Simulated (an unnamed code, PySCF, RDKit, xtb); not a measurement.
# Which structure has the formula CH2BeBrF?, part 2 of 2

Task: start from the formula CH2BeBrF, draw up candidate structures, narrow them down in stages, and characterise the one that lies lowest at 298.15 K.

xtb, the unnamed code and PySCF; isolated molecules. The steps go on from the part before.

## (13) Frequencies after a tight-binding relaxation (GFN2-xTB)

Contents of start.xyz:

```xyz
6
c450
C      0.857480    -0.604074     0.221612
Be    -0.786695    -0.883542     0.288441
Br     0.868867     1.375658     0.522206
F     -2.149563    -1.135239     0.340777
H      1.361107    -0.763964    -0.741979
H      1.478395    -1.032257     1.020884
```

Started as:

```
$ xtb start.xyz --gfn 2 --ohess tight
```

What it wrote, shortened:

```text
* xtb version 6.7.1
[...]
          :  # basis functions                  24          :
[...]
          :  # electrons                        22          :
[...]
          :  Hamiltonian                  GFN2-xTB          :
[...]
          :  net charge                          0          :
          :  unpaired electrons                  0          :
[...]
   *** convergence criteria satisfied after 26 iterations ***
[...]
   *** GEOMETRY OPTIMIZATION CONVERGED AFTER 11 ITERATIONS ***
[...]
   *** convergence criteria satisfied after 3 iterations ***
[...]
         ::                     SUMMARY                     ::
         :::::::::::::::::::::::::::::::::::::::::::::::::::::
         :: total energy             -12.711435939270 Eh    ::
         :: gradient norm              0.000214352337 Eh/a0 ::
         :: HOMO-LUMO gap              4.661456765072 eV    ::
         ::.................................................::
         :: SCC energy               -12.782663354562 Eh    ::
         :: -> isotropic ES           -0.027419144187 Eh    ::
         :: -> anisotropic ES         -0.000023784387 Eh    ::
         :: -> anisotropic XC         -0.008244578874 Eh    ::
         :: -> dispersion             -0.002399547881 Eh    ::
         :: repulsion energy           0.071227415292 Eh    ::
         :: add. restraining           0.000000000000 Eh    ::
         :: total charge              -0.000000000000 e     ::
         :::::::::::::::::::::::::::::::::::::::::::::::::::::
[...]
        11        2.0000           -0.4187221             -11.3940 (HOMO)
        12                         -0.2474169              -6.7326 (LUMO)
[...]
     #   Z          covCN         q      C6AA      α(0)
     1   6 C        3.599    -0.171    24.505     7.162
     2   4 Be       2.286     0.644    12.431     8.140
     3  35 Br       1.690    -0.196   190.508    22.255
     4   9 F        0.668    -0.394    13.462     4.331
     5   1 H        0.926     0.058     2.224     2.332
     6   1 H        0.926     0.058     2.224     2.332
[...]
          | TOTAL ENERGY              -12.711435939238 Eh   |
          | TOTAL ENTHALPY            -12.675322139557 Eh   |
          | TOTAL FREE ENERGY         -12.710584001332 Eh   |
          | GRADIENT NORM               0.000214274901 Eh/α |
[...]
```

## (14) Electronic excitations (TD-PBE0/def2-SVPD)

An in-house driver calls PySCF's response routines at TD-PBE0/def2-SVPD; it has no typed input.

What it wrote:

```text
coarse grid: 27840 points
cycle   1  E = -2727.1965898376  dE = -9.500e-01  |g| = 5.408e-01  |ddm| = 3.013e+00
cycle   2  E = -2727.1059481181  dE =  9.064e-02  |g| = 9.320e-01  |ddm| = 9.819e-01
cycle   3  E = -2727.2497219588  dE = -1.438e-01  |g| = 4.594e-02  |ddm| = 5.697e-01
cycle   4  E = -2727.2501015797  dE = -3.796e-04  |g| = 1.991e-02  |ddm| = 6.821e-02
cycle   5  E = -2727.2501841554  dE = -8.258e-05  |g| = 7.992e-03  |ddm| = 2.772e-02
cycle   6  E = -2727.2502040830  dE = -1.993e-05  |g| = 1.577e-03  |ddm| = 1.089e-02
cycle   7  E = -2727.2502046264  dE = -5.433e-07  |g| = 2.907e-04  |ddm| = 2.021e-03
final grid: 57664 points
cycle   8  E = -2727.2502248950  dE = -8.246e-09  |g| = 3.032e-04  |ddm| = 1.388e-03
cycle   9  E = -2727.2502248887  dE =  6.223e-09  |g| = 3.514e-04  |ddm| = 5.976e-04
cycle  10  E = -2727.2502249084  dE = -1.964e-08  |g| = 5.924e-05  |ddm| = 3.005e-04
cycle  11  E = -2727.2502249089  dE = -5.571e-10  |g| = 1.712e-06  |ddm| = 4.509e-05
converged SCF energy = -2727.2502249089

Static polarisability (au): isotropic 48.302, principal 39.875 44.664 60.368

Singlet excitations
state   eV       nm        f      main configurations
  1   5.2913    234.3   0.02613   H->L 0.97
  2   5.6300    220.2   0.00226   H-1->L 0.97
  3   6.5146    190.3   0.01938   H->L+1 0.97
  4   6.7770    182.9   0.00036   H->L+2 0.92
  5   6.8982    179.7   0.02933   H-1->L+1 0.91
  6   7.2270    171.6   0.00372   H-1->L+2 0.95
  7   7.5558    164.1   0.06055   H->L+3 0.82, H->L+4 0.10
  8   7.7986    159.0   0.05608   H->L+4 0.66, H-2->L 0.17, H->L+3 0.12

Triplet excitations (Tamm-Dancoff, eV): 4.5715 5.0103 6.2628
```

The roots found:

| excited state | energy (eV) | strength |
| --- | --- | --- |
| 1 | 5.291 | 0.0261 |
| 2 | 5.630 | 0.0023 |
| 3 | 6.515 | 0.0194 |
| 4 | 6.777 | 0.0004 |
| 5 | 6.898 | 0.0293 |
| 6 | 7.227 | 0.0037 |
| 7 | 7.556 | 0.0605 |
| 8 | 7.799 | 0.0561 |

## (15) NMR shieldings (GIAO PBE0/pcSseg-1)

An in-house driver calls PySCF's response routines at GIAO PBE0/pcSseg-1; it has no typed input.

What it wrote:

```text
coarse grid: 27840 points
cycle   1  E = -2727.3097102306  dE = -1.064e+00  |g| = 8.840e-01  |ddm| = 2.219e+00
cycle   2  E = -2727.2148046034  dE =  9.491e-02  |g| = 1.057e+00  |ddm| = 7.700e-01
cycle   3  E = -2727.3660396187  dE = -1.512e-01  |g| = 2.471e-01  |ddm| = 5.821e-01
cycle   4  E = -2727.3743977083  dE = -8.358e-03  |g| = 3.889e-02  |ddm| = 1.076e-01
cycle   5  E = -2727.3744988343  dE = -1.011e-04  |g| = 1.440e-02  |ddm| = 3.233e-02
cycle   6  E = -2727.3745507568  dE = -5.192e-05  |g| = 3.126e-03  |ddm| = 1.592e-02
cycle   7  E = -2727.3745534022  dE = -2.645e-06  |g| = 7.177e-04  |ddm| = 2.702e-03
final grid: 57664 points
cycle   8  E = -2727.3745844525  dE =  2.417e-09  |g| = 8.943e-04  |ddm| = 1.388e-03
cycle   9  E = -2727.3745844005  dE =  5.201e-08  |g| = 1.108e-03  |ddm| = 1.272e-03
cycle  10  E = -2727.3745845608  dE = -1.603e-07  |g| = 1.421e-04  |ddm| = 6.020e-04
cycle  11  E = -2727.3745845638  dE = -2.913e-09  |g| = 7.872e-06  |ddm| = 9.092e-05
cycle  12  E = -2727.3745845638  dE = -3.092e-11  |g| = 2.345e-06  |ddm| = 1.349e-05
converged SCF energy = -2727.3745845638

GIAO shielding tensors (ppm)
atom      isotropic    diamagn.    paramagn.     s11        s22        s33       span
  0 C      171.691     250.967     -79.275    148.513    157.467    209.094     60.581
  1 Be     101.521     143.302     -41.780     72.899     75.439    156.226     83.328
  2 Br    2562.654    3122.320    -559.666   2101.250   2482.348   3104.364   1003.115
  3 F      324.725     472.917    -148.191    238.069    275.471    460.637    222.568
  4 H       29.041      28.801       0.240     22.434     26.944     37.745     15.311
  5 H       29.041      28.393       0.648     22.433     26.944     37.745     15.311
```

Isotropic shieldings, averaged over atoms that the bond graph makes equivalent (absolute, not shifts; non-relativistic, which misses 10 ppm and more beside bromine and heavier atoms):

| atoms | shielding (ppm) |
| --- | --- |
| C1 | 171.7 |
| Be2 | 101.5 |
| Br3 | 2562.7 |
| F4 | 324.7 |
| H5, H6 | 29.04 |

## (16) The cation at the same geometry (PBE0/def2-TZVPD)

Contents of input.yaml:

```yaml
crystal:
  periodic: [false, false, false]
  atoms:
    - {symbol: C, position_ang: [0.857480, -0.604074, 0.221612]}
    - {symbol: Be, position_ang: [-0.786695, -0.883542, 0.288441]}
    - {symbol: Br, position_ang: [0.868867, 1.375658, 0.522206]}
    - {symbol: F, position_ang: [-2.149563, -1.135239, 0.340777]}
    - {symbol: H, position_ang: [1.361107, -0.763964, -0.741979]}
    - {symbol: H, position_ang: [1.478395, -1.032257, 1.020884]}
basis:
  gaussian:
    orbitals: def2-TZVPD
hamiltonian:
  xc: {name: PBE0}
magnetization:
  spin_polarized: true
  initial_magnetization: 1
total_charge: 1
```

Started as:

```
$ dft run input.yaml --threads 1 --pin off --max-ram 2610MiB --events-out events.jsonl --progress --plain --runs-dir runs
```

What it wrote:

```text
Warning: RAYON_NUM_THREADS=1 ignored (pool sized by the plan → 1); use --threads N
Functional definition: PBE0
  name "PBE0"
  parameter a = 0.25
  parameter kappa = 0.804
  parameter beta = 0.06672455060314922
  exchange = (1 - a)*pbe_x(kappa = kappa, mu = beta*pi^2/3) + a*exact_x
  correlation = pbe_c(beta = beta)
1102 factors; their error is unknown
mean field evaluation 1: about -74199.5904 eV, gradient 6.5e1 eV
mean field evaluation 2: about -74142.7598 eV, gradient 1.3e2 eV
mean field evaluation 4: about -74213.6516 eV, gradient 1.4e1 eV
mean field evaluation 8: about -74214.8164 eV, gradient 2.1e-1 eV
mean field evaluation 16: about -74215.1351 eV, gradient 2.3e-3 eV
mean field evaluation 32: about -74215.1115 eV, gradient 2.0e0 eV
mean field -74215.13508139 eV, -2727.3559094157 hartree, gradient 1.7e-5 eV, S^2 0.754765; 2 other end points of the search recorded, 0 dependent functions left out
reference -74215.13512314 eV, -2727.3559109500 hartree; 28, 27 occupied and 146, 147 virtual orbitals, 1102 factors
Total energy: -74215.13512314 eV, -2727.3559109500 hartree
```

Wall time 53 s (1 thread of AMD EPYC (Zen 3), shared host); peak memory 0.48 GiB.

Difference from the parent: 10.25 eV.

## (17) The anion at the same geometry (PBE0/def2-TZVPD)

Changes to input.yaml since step 16:

```diff
@@ -12,4 +12,2 @@
     orbitals: def2-TZVPD
-hamiltonian:
-  xc: {name: PBE0}
 magnetization:
@@ -17,2 +15,6 @@
   initial_magnetization: 1
-total_charge: 1
+scf:
+  lower_state_search: "off"
+hamiltonian:
+  xc: {name: PBE0}
+total_charge: -1
```

Started as:

```
$ dft run input.yaml --threads 1 --pin off --max-ram 2610MiB --events-out events.jsonl --progress --plain --runs-dir runs
```

What it wrote, shortened:

```text
Warning: RAYON_NUM_THREADS=1 ignored (pool sized by the plan → 1); use --threads N
Functional definition: PBE0
  name "PBE0"
[...]
1102 factors; their error is unknown
[...]
mean field -74225.16281205 eV, -2727.7244217206 hartree, gradient 2.3e-6 eV, S^2 0.751286; 0 other end points of the search recorded, 0 dependent functions left out
reference -74225.16285030 eV, -2727.7244231262 hartree; 29, 28 occupied and 145, 146 virtual orbitals, 1102 factors
Total energy: -74225.16285030 eV, -2727.7244231262 hartree
Checks for a lower state left out: stability, starts, cluster_reference, orbital_swaps, neighbouring_geometries, increment
```

It took 23 s on 1 thread of AMD EPYC (Zen 3), shared host.

Parent less the species with the added electron: -0.22 eV. The extra electron isn't bound at this geometry, so the number measures the basis, not the molecule.

## (18) The triplet at the same geometry (PBE0/def2-TZVPD)

Changes to input.yaml since step 17:

```diff
@@ -14,7 +14,4 @@
   spin_polarized: true
-  initial_magnetization: 1
-scf:
-  lower_state_search: "off"
+  initial_magnetization: 2
 hamiltonian:
-  xc: {name: PBE0}
-total_charge: -1
+  xc: pbe0
```

Started as:

```
$ dft run input.yaml --threads 1 --pin off --max-ram 2610MiB --events-out events.jsonl --progress --plain --runs-dir runs
```

What it wrote:

```text
Warning: RAYON_NUM_THREADS=1 ignored (pool sized by the plan → 1); use --threads N
Functional definition: PBE0
  name "PBE0"
  parameter a = 0.25
  parameter kappa = 0.804
  parameter beta = 0.06672455060314922
  exchange = (1 - a)*pbe_x(kappa = kappa, mu = beta*pi^2/3) + a*exact_x
  correlation = pbe_c(beta = beta)
1102 factors; their error is unknown
mean field evaluation 1: about -74211.7143 eV, gradient 4.6e1 eV
mean field evaluation 2: about -74190.3110 eV, gradient 7.4e1 eV
mean field evaluation 4: about -74220.2167 eV, gradient 7.4e0 eV
mean field evaluation 8: about -74220.4717 eV, gradient 1.2e-1 eV
mean field evaluation 16: about -74220.7934 eV, gradient 2.0e-3 eV
mean field evaluation 32: about -74220.3758 eV, gradient 4.9e0 eV
mean field -74220.79336250 eV, -2727.5638474112 hartree, gradient 1.6e-5 eV, S^2 2.007972; 2 other end points of the search recorded, 0 dependent functions left out
reference -74220.79342165 eV, -2727.5638495850 hartree; 29, 27 occupied and 145, 147 virtual orbitals, 1102 factors
Total energy: -74220.79342165 eV, -2727.5638495850 hartree
```

Wall time 45 s (1 thread of AMD EPYC (Zen 3), shared host); peak memory 0.48 GiB.

It lies 4.59 eV above the singlet.

## (19) Stability of the closed-shell solution (PBE0/def2-SVP)

Contents of input.xyz:

```xyz
6
CH2BeBrF
C      0.857480    -0.604074     0.221612
Be    -0.786695    -0.883542     0.288441
Br     0.868867     1.375658     0.522206
F     -2.149563    -1.135239     0.340777
H      1.361107    -0.763964    -0.741979
H      1.478395    -1.032257     1.020884
```

Contents of input.py:

```python
# [F][Be][CH2]Br
from pyscf import gto, dft

mol = gto.M(
    atom='input.xyz',
    spin=0,
    max_memory=1860,
    basis='def2-svp',
    verbose=3,
)

mf = dft.RKS(mol, xc='pbe0')
mf = mf.density_fit(auxbasis='def2-universal-jkfit')
mf.grids.level = 3
mf.max_cycle = 100
mf.kernel()
if not mf.converged:
    mf = mf.newton().run(mf.mo_coeff, mf.mo_occ)

e_final = mf.e_tot
print(f'total energy: {e_final:.8f} hartree')
mo_i, mo_e, stable_i, stable_e = mf.stability(internal=True, external=True, return_status=True)
print('stable: internal', stable_i, 'external', stable_e)
```

Started as:

```
$ OMP_NUM_THREADS=1 python input.py
```

What it wrote:

```text
converged SCF energy = -2727.23138793225
total energy: -2727.23138793 hartree
<class 'pyscf.df.df_jk.DFRKS'> wavefunction is stable in the internal stability analysis
<class 'pyscf.df.df_jk.DFRKS'> wavefunction is stable in the real -> complex stability analysis
<class 'pyscf.df.df_jk.DFRKS'> wavefunction is stable in the RHF/RKS -> UHF/UKS stability analysis
stable: internal True external True
```

## (20) Outcome

This closing draws on all 2 parts.

| quantity | value |
| --- | --- |
| lowest structure found | [F][Be][CH2]Br, singlet, Cs |
| next finalist | F[CH2][Be][Br], singlet, 24.8 kcal/mol higher in G |
| share at equilibrium, among the finalists | 100.0 % |
| funnel | 14 starts, 9 minima at GFN2-xTB, 8 screening runs, 3 relaxed, 3 ranked |
| harmonic wavenumbers, lowest and highest (B3LYP-D3(BJ)/def2-SVP) | 77 and 3162 cm⁻¹ |
| rotational constants, same geometry | 0.4801, 0.06163, 0.05519 cm⁻¹ |
| dipole moment (PBE0/def2-TZVPD) | 2.06 D |
| HOMO energy (PBE0/def2-TZVPD) | -7.87 eV |
| LUMO energy (PBE0/def2-TZVPD) | -1.13 eV |
| HOMO–LUMO gap (PBE0/def2-TZVPD) | 6.73 eV |
| lowest excitation (TD-PBE0/def2-SVPD) | 5.29 eV (f = 0.026) |
| strongest of the states computed, same level | 7.56 eV (f = 0.061) |
| lowest triplet excitation, same level, Tamm-Dancoff | 4.57 eV |
| vertical ionisation energy | 10.25 eV |
| vertical electron affinity | -0.22 eV (unbound: the value depends on the basis) |
| vertical triplet less singlet | +4.59 eV |

**Reading.** The search ends on `[F][Be][CH2]Br`. The margin of 24.8 kcal/mol over the next finalist is beyond the usual error of the last level; it says nothing of structures that weren't ranked. B3LYP-D3(BJ)/def2-SVP, HF/def2-TZVPP and MP2/def2-TZVPP already put its bonding pattern lowest among the structures in one piece. Lowest found is not proven lowest: the search is finite, and each finalist counts with one conformer. Patterns outside the rules of the enumeration were met only by chance. The lowest isomer need not be the one that is made and kept in a bottle, which depends on barriers.
